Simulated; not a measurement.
# LuBi: what the functional changes

Aim: hold the geometry of LuBi and change the functional (LDA, PBEsol, r²SCAN), with LAPW and PAW, to see how pressure and electronic structure move. Some runs scale the volume too.

Program: an electronic-structure code. Level of theory: DFT, scalar-relativistic, functionals as named in each step. These are calculated values, not measurements.

1 further run of the same task is left out (set aside as unsound or not needed).

## (1) The starting structure

The structure is cubic, space group Fm-3m (No. 225). Conventional cell: a = 6.235 Å, b = 6.235 Å, c = 6.235 Å, α = 90.00°, β = 90.00°, γ = 90.00°. Lu (site symmetry m-3m) has 6 Bi at 3.12 Å as nearest neighbours. Bi (site symmetry m-3m) is surrounded by 6 Lu at 3.12 Å.

Coordinates:

```xyz
2
Lattice="0.0000 3.1177 3.1177 3.1177 0.0000 3.1177 3.1177 3.1177 0.0000" Properties=species:S:1:pos:R:3 pbc="T T T"
Lu    0.0000    0.0000    0.0000
Bi    3.1177    3.1177    3.1177
```

Atoms are numbered in the order of the input: Lu1, Bi2.

## (2) LDA, LAPW

input.yaml

```yaml
crystal:
  lattice:
    - [0.0, 3.1176640933, 3.1176640933]
    - [3.1176640933, 0.0, 3.1176640933]
    - [3.1176640933, 3.1176640933, 0.0]
  atoms:
    - { symbol: Lu, position: [0.0, 0.0, 0.0] }
    - { symbol: Bi, position: [0.5, 0.5, 0.5] }
kpoints:
  mp_grid: { grid: [10, 10, 10] }
  band_path:
    path:
      - [0.0, 0.0, 0.0]
      - [0.5, 0.0, 0.5]
      - [0.625, 0.25, 0.625]
      - [0.375, 0.375, 0.75]
      - [0.0, 0.0, 0.0]
      - [0.5, 0.5, 0.5]
      - [0.5, 0.25, 0.75]
      - [0.5, 0.0, 0.5]
    npoints: 5
scf:
  occupations: { method: fermi_dirac, width: 0.08 }
hamiltonian:
  xc: lda
  pseudopotentials: { kind: all_electron, lapw: { basis_error: 0.0005 } }
output:
  forces: true
  stress: true
  eigenvalues: true
```

The log of the run, shortened:

```text
LAPW: plane waves up to 7.772 Å⁻¹, error target 5.0e-4 eV per atom; small_component_spin mean_spin; Lu in spheres of 1.583 Å, 35 of its electrons in bands, Dirac shells []; Bi in spheres of 1.535 Å, 37 of its electrons in bands, Dirac shells []
[...]
Pseudopotentials: kind: all_electron
Pseudopotential: Lu, LAPW, valence charge 35, Koelling and Harmon's equation, gaussian nucleus
Pseudopotential: Bi, LAPW, valence charge 37, Koelling and Harmon's equation, gaussian nucleus
Functional definition: SPW92
[...]
Crystal: 2 atoms, lattice volume = 60.606 Å³
Basis set: ecut = 230.15332059591742 eV, 531 PW (Γ), exchange–correlation at level 2
Bands: 44, of which v1, the nominal top of the filled ones, is band 36 counted from 1 (35 counted from 0)
Symmetry: 48 space group operations
Space group: Fm-3m (ITA 225), of the structure as read, at distance tolerance 3.9e-5 Å
k-points: 47 of 1000
[...]
SCF iter   1: F=—  HF=-981401.067103 eV  |F-HF|=—  |Δ(HF+E_count)|=         —  Δρ=2.20e-2  dr2=6.54e-1  ethr=9.08e-4  ⟨swp⟩=2.0  Hψ=12549  notcnv=0
[...]
the basis was enlarged: its passes take 167.9 KiB over the memory plan, 1 of 1 planned eigensolver slots
[...]
SCF iter   8: F=-981400.819595 eV  HF=-981400.819595 eV  |F-HF|=0.00e0  |Δ(HF+E_count)|=   6.05e-8  Δρ=1.40e-6  dr2=7.54e-10  ethr=1.20e-10  ⟨swp⟩=2.9  Hψ=6189  notcnv=0
[...]
NSCF: frozen V_eff on 36 k-points
SCF converged after 8 iterations
Free energy (F): -981400.819595 eV
[...]
E sigma→0 (E₀):  -981400.816062 eV
Entropy (-TS):   -0.007066 eV (-3.533 meV/atom)
Fermi energy:    14.953079 eV
[...]
--- Forces (eV/Å), atoms counted from 1 ---
  atom   1  Lu    -0.00000000     0.00000000     0.00000000
  atom   2  Bi     0.00000000    -0.00000000     0.00000000
[...]
--- Stress (GPa, compression-positive) ---
       -4.716920      -0.000000       0.000000
       -0.000000      -4.716920       0.000000
        0.000000       0.000000      -4.716920
  P = ⅓ Tr σ = -4.7169 GPa (-47.169 kbar)
--- Band table (eV; the first three rows and the last of 47) ---
[...]
```

It took 21 s on 1 thread, shared host.

Result: pressure -4.72 GPa; no gap.

## (3) LDA, PAW

input.yaml, as its differences from that of step 2:

```diff
@@ -25,3 +25,3 @@
   xc: lda
-  pseudopotentials: { kind: all_electron, lapw: { basis_error: 0.0005 } }
+  pseudopotentials: { kind: paw }
 output:
@@ -30 +30,2 @@
   eigenvalues: true
+  efg: { contact_densities: true }
```

The log of the run, shortened:

```text
Lu, Bi: output.efg is read without spin–orbit coupling, which moves field gradients at and beside such atoms by some per cent and up to a factor of two; PAW files take it under magnetization.noncollinear and magnetization.spin_orbit
[...]
Pseudopotentials: kind: paw
Pseudopotential: Lu, paw, valence charge 25, recommended cutoff 420 eV (normal)
Pseudopotential: Bi, paw, valence charge 15, recommended cutoff 420 eV (normal)
Functional definition: SPW92
[...]
Crystal: 2 atoms, lattice volume = 60.606 Å³
Basis set: ecut = 420 eV, 1243 PW (Γ)
Bands: 24, of which v1, the nominal top of the filled ones, is band 20 counted from 1 (19 counted from 0)
Symmetry: 48 space group operations
Space group: Fm-3m (ITA 225), of the structure as read, at distance tolerance 3.9e-5 Å
k-points: 47 of 1000
[...]
Free energy (F): -26580.358369 eV
[...]
E sigma→0 (E₀):  -26580.354838 eV
Entropy (-TS):   -0.007063 eV (-3.532 meV/atom)
Fermi energy:    12.226036 eV
[...]
--- Forces (eV/Å), atoms counted from 1 ---
  atom   1  Lu     0.00000000    -0.00000000     0.00000000
  atom   2  Bi     0.00000000     0.00000000     0.00000000
[...]
--- Stress (GPa, compression-positive) ---
       -4.728127       0.000000       0.000000
       -0.000000      -4.728127       0.000000
       -0.000000      -0.000000      -4.728127
  P = ⅓ Tr σ = -4.7281 GPa (-47.281 kbar)
--- PAW observables at the nuclei: V_zz in 10²¹ V/m², potentials from the cell's mean, atoms counted from 1 ---
  atom   1  Lu V_zz =    -0.000000   η = 0.0000   by run symmetry: forbidden
            electrostatic potential = -13868.858492 V   contact ρ = 6938586.265883 e/Å³
  atom   2  Bi V_zz =    -0.000000   η = 0.0000   by run symmetry: forbidden
            electrostatic potential = -17833.244928 V   contact ρ = 17837126.230033 e/Å³
--- Band table (eV; the first three rows and the last of 47) ---
[... band rows left out ...]
[...]
```

It took 6.2 s on 1 thread, shared host.

This run gives: pressure -4.73 GPa; no gap.

## (4) LDA, LAPW, volume × 0.96

input.yaml

```yaml
crystal:
  lattice:
    - [0.0, 3.0755283323, 3.0755283323]
    - [3.0755283323, 0.0, 3.0755283323]
    - [3.0755283323, 3.0755283323, 0.0]
  atoms:
    - { symbol: Lu, position: [0.0, 0.0, 0.0] }
    - { symbol: Bi, position: [0.5, 0.5, 0.5] }
kpoints:
  mp_grid: { grid: [10, 10, 10] }
scf:
  occupations: { method: fermi_dirac, width: 0.08 }
hamiltonian:
  xc: lda
  pseudopotentials: { kind: all_electron, lapw: { basis_error: 0.0005 } }
output:
  forces: true
  stress: true
  eigenvalues: true
```

The log of the run, shortened:

```text
LAPW: plane waves up to 7.906 Å⁻¹, error target 5.0e-4 eV per atom; small_component_spin mean_spin; Lu in spheres of 1.562 Å, 35 of its electrons in bands, Dirac shells []; Bi in spheres of 1.513 Å, 37 of its electrons in bands, Dirac shells []
[...]
Pseudopotentials: kind: all_electron
Pseudopotential: Lu, LAPW, valence charge 35, Koelling and Harmon's equation, gaussian nucleus
Pseudopotential: Bi, LAPW, valence charge 37, Koelling and Harmon's equation, gaussian nucleus
Functional definition: SPW92
[...]
Crystal: 2 atoms, lattice volume = 58.182 Å³
Basis set: ecut = 238.1697345621866 eV, 531 PW (Γ), exchange–correlation at level 2
Bands: 44, of which v1, the nominal top of the filled ones, is band 36 counted from 1 (35 counted from 0)
Symmetry: 48 space group operations
Space group: Fm-3m (ITA 225), of the structure as read, at distance tolerance 3.9e-5 Å
k-points: 47 of 1000
[...]
SCF iter   1: F=—  HF=-981401.095591 eV  |F-HF|=—  |Δ(HF+E_count)|=         —  Δρ=2.16e-2  dr2=5.72e-1  ethr=7.94e-4  ⟨swp⟩=2.1  Hψ=12556  notcnv=0
[...]
the basis was enlarged: its passes take 167.9 KiB over the memory plan, 1 of 1 planned eigensolver slots
[...]
SCF iter   8: F=-981400.876225 eV  HF=-981400.876225 eV  |F-HF|=3.49e-9  |Δ(HF+E_count)|=   2.50e-7  Δρ=3.22e-6  dr2=4.46e-9  ethr=4.89e-10  ⟨swp⟩=2.0  Hψ=6119  notcnv=0
[...]
SCF converged after 8 iterations
Free energy (F): -981400.876225 eV
[...]
E sigma→0 (E₀):  -981400.872931 eV
Entropy (-TS):   -0.006586 eV (-3.293 meV/atom)
Fermi energy:    15.682619 eV
[...]
--- Forces (eV/Å), atoms counted from 1 ---
  atom   1  Lu     0.00000000    -0.00000000     0.00000000
  atom   2  Bi    -0.00000000     0.00000000     0.00000000
[...]
--- Stress (GPa, compression-positive) ---
       -2.688522       0.000000      -0.000000
        0.000000      -2.688522      -0.000000
       -0.000000      -0.000000      -2.688522
  P = ⅓ Tr σ = -2.6885 GPa (-26.885 kbar)
--- Band table (eV; the first three rows and the last of 47) ---
[...]
```

Run time: 15 s. Hardware: 1 thread, shared host.

In short: pressure -2.69 GPa; no gap.

## (5) LDA, PAW, volume × 0.96

input.yaml, as its differences from that of step 4:

```diff
@@ -14,3 +14,3 @@
   xc: lda
-  pseudopotentials: { kind: all_electron, lapw: { basis_error: 0.0005 } }
+  pseudopotentials: { kind: paw }
 output:
@@ -19 +19,2 @@
   eigenvalues: true
+  efg: { contact_densities: true }
```

The log of the run, shortened:

```text
Lu, Bi: output.efg is read without spin–orbit coupling, which moves field gradients at and beside such atoms by some per cent and up to a factor of two; PAW files take it under magnetization.noncollinear and magnetization.spin_orbit
[...]
Pseudopotentials: kind: paw
Pseudopotential: Lu, paw, valence charge 25, recommended cutoff 420 eV (normal)
Pseudopotential: Bi, paw, valence charge 15, recommended cutoff 420 eV (normal)
Functional definition: SPW92
[...]
Crystal: 2 atoms, lattice volume = 58.182 Å³
Basis set: ecut = 420 eV, 1139 PW (Γ)
Bands: 24, of which v1, the nominal top of the filled ones, is band 20 counted from 1 (19 counted from 0)
Symmetry: 48 space group operations
Space group: Fm-3m (ITA 225), of the structure as read, at distance tolerance 3.9e-5 Å
k-points: 47 of 1000
[...]
Free energy (F): -26580.415162 eV
[...]
E sigma→0 (E₀):  -26580.411870 eV
Entropy (-TS):   -0.006583 eV (-3.292 meV/atom)
Fermi energy:    12.842041 eV
[...]
--- Forces (eV/Å), atoms counted from 1 ---
  atom   1  Lu     0.00000000    -0.00000000     0.00000000
  atom   2  Bi     0.00000000     0.00000000     0.00000000
[...]
--- Stress (GPa, compression-positive) ---
       -2.701155      -0.000000       0.000000
       -0.000000      -2.701155       0.000000
        0.000000       0.000000      -2.701155
  P = ⅓ Tr σ = -2.7012 GPa (-27.012 kbar)
--- PAW observables at the nuclei: V_zz in 10²¹ V/m², potentials from the cell's mean, atoms counted from 1 ---
  atom   1  Lu V_zz =    +0.000000   η = 0.0000   by run symmetry: forbidden
            electrostatic potential = -13869.717094 V   contact ρ = 6938585.838428 e/Å³
  atom   2  Bi V_zz =    -0.000000   η = 0.0000   by run symmetry: forbidden
            electrostatic potential = -17833.981114 V   contact ρ = 17837116.664707 e/Å³
--- Band table (eV; the first three rows and the last of 47) ---
[... band rows left out ...]
[...]
```

It took 4.6 s on 1 thread, shared host.

Read from it: pressure -2.70 GPa; no gap.

## (6) PBEsol, LAPW

input.yaml

```yaml
crystal:
  lattice:
    - [0.0, 3.1176640933, 3.1176640933]
    - [3.1176640933, 0.0, 3.1176640933]
    - [3.1176640933, 3.1176640933, 0.0]
  atoms:
    - { symbol: Lu, position: [0.0, 0.0, 0.0] }
    - { symbol: Bi, position: [0.5, 0.5, 0.5] }
kpoints:
  mp_grid: { grid: [10, 10, 10] }
  band_path:
    path:
      - [0.0, 0.0, 0.0]
      - [0.5, 0.0, 0.5]
      - [0.625, 0.25, 0.625]
      - [0.375, 0.375, 0.75]
      - [0.0, 0.0, 0.0]
      - [0.5, 0.5, 0.5]
      - [0.5, 0.25, 0.75]
      - [0.5, 0.0, 0.5]
    npoints: 5
scf:
  occupations: { method: fermi_dirac, width: 0.08 }
hamiltonian:
  xc: pbesol
  pseudopotentials: { kind: all_electron, lapw: { basis_error: 0.0005 } }
output:
  forces: true
  stress: true
  eigenvalues: true
```

The log of the run, shortened:

```text
LAPW: plane waves up to 7.770 Å⁻¹, error target 5.0e-4 eV per atom; small_component_spin mean_spin; Lu in spheres of 1.583 Å, 35 of its electrons in bands, Dirac shells []; Bi in spheres of 1.534 Å, 37 of its electrons in bands, Dirac shells []
[...]
Pseudopotentials: kind: all_electron
Pseudopotential: Lu, LAPW, valence charge 35, Koelling and Harmon's equation, gaussian nucleus
Pseudopotential: Bi, LAPW, valence charge 37, Koelling and Harmon's equation, gaussian nucleus
Functional definition: PBEsol
[...]
Crystal: 2 atoms, lattice volume = 60.606 Å³
Basis set: ecut = 230.02917224010235 eV, 531 PW (Γ), exchange–correlation at level 2
Bands: 44, of which v1, the nominal top of the filled ones, is band 36 counted from 1 (35 counted from 0)
Symmetry: 48 space group operations
Space group: Fm-3m (ITA 225), of the structure as read, at distance tolerance 3.9e-5 Å
k-points: 47 of 1000
[...]
the basis was enlarged: its passes take 169.8 KiB over the memory plan, 1 of 1 planned eigensolver slots
[...]
SCF iter  11: F=-981675.096238 eV  HF=-981675.096238 eV  |F-HF|=8.46e-8  |Δ(HF+E_count)|=   2.81e-8  Δρ=6.40e-6  dr2=4.79e-8  ethr=4.53e-10  ⟨swp⟩=2.0  Hψ=6119  notcnv=0
[...]
NSCF: frozen V_eff on 36 k-points
SCF converged after 11 iterations
Free energy (F): -981675.096238 eV
[...]
E sigma→0 (E₀):  -981675.092751 eV
Entropy (-TS):   -0.006973 eV (-3.487 meV/atom)
Fermi energy:    15.134173 eV
[...]
--- Forces (eV/Å), atoms counted from 1 ---
  atom   1  Lu    -0.00000000     0.00000000     0.00000000
  atom   2  Bi     0.00000000     0.00000000     0.00000000
[...]
--- Stress (GPa, compression-positive) ---
       -2.753988       0.000000       0.000000
        0.000000      -2.753988       0.000000
        0.000000       0.000000      -2.753988
  P = ⅓ Tr σ = -2.7540 GPa (-27.540 kbar)
--- Band table (eV; the first three rows and the last of 47) ---
[...]
```

It took 25 s on 1 thread, shared host.

Result: pressure -2.75 GPa; no gap.

[end of part 1 of 2]
